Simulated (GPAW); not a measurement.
MoSe:

```
CELL_PARAMETERS angstrom
0.00000 2.89288 2.89288
2.89288 0.00000 2.89288
2.89288 2.89288 0.00000
ATOMIC_POSITIONS crystal
Mo 0.00000 0.00000 0.00000
Se 0.50000 0.50000 0.50000
```

The cell was built by a generator and needn't be a form met in nature.

| Quantity | Value |
| --- | --- |
| Program | GPAW 26.7.0 |
| Task | relaxation of cell and atoms |
| Functional | PBE |
| Dispersion | D3M(BJ) |
| Potentials or basis | GPAW PAW data sets (gpaw-data 1.2.1) |
| Cutoff | 600 eV |
| Basis | pw |
| k mesh | 8 × 8 × 8 |
| Occupations | fermi-dirac, width 0.05 eV |
| Spin | no spin polarisation |

At the start: pressure -30.8 GPa; volume 24.21 Å³/atom.

Task: Where does the relaxation end?

Result: Over 5 steps the energy falls by 858.9 meV/atom and the volume is 16.03 Å³/atom (-33.8 %); space group Fm-3m (No. 225, to 0.05 Å).

Step by step:
| step | energy change (eV) | largest force (eV/Å) | pressure (GPa) | volume (Å³) |
| --- | --- | --- | --- | --- |
| 1 | 0.0000 | 0.0000 | -30.84 | 48.42 |
| 2 | -0.8865 | 0.0000 | -30.33 | 43.82 |
| 3 | -1.7150 | 0.0000 | -2.21 | 32.46 |
| 4 | -1.7173 | 0.0000 | 0.91 | 31.91 |
| 5 | -1.7177 | 0.0000 | -0.01 | 32.07 |

Final structure:
```xyz
2
Lattice="0.0000 2.5216 2.5216 2.5216 0.0000 2.5216 2.5216 2.5216 0.0000" Properties=species:S:1:pos:R:3 pbc="T T T"
Mo    0.0000    0.0000    0.0000
Se    2.5216    2.5216    2.5216
```

Caveat: the real-space grid changes only in steps as the cell moves; the volume moved by over 15 % at a fixed basis, so the end points are rough; pairwise dispersion overbinds metals, which lowers pressure and volume.

The GPAW run behind this (2 atoms in its input) took 43 s of wall time on one thread of AMD EPYC 9R45 (Zen 5). The host was shared with other jobs, which can slow a run.
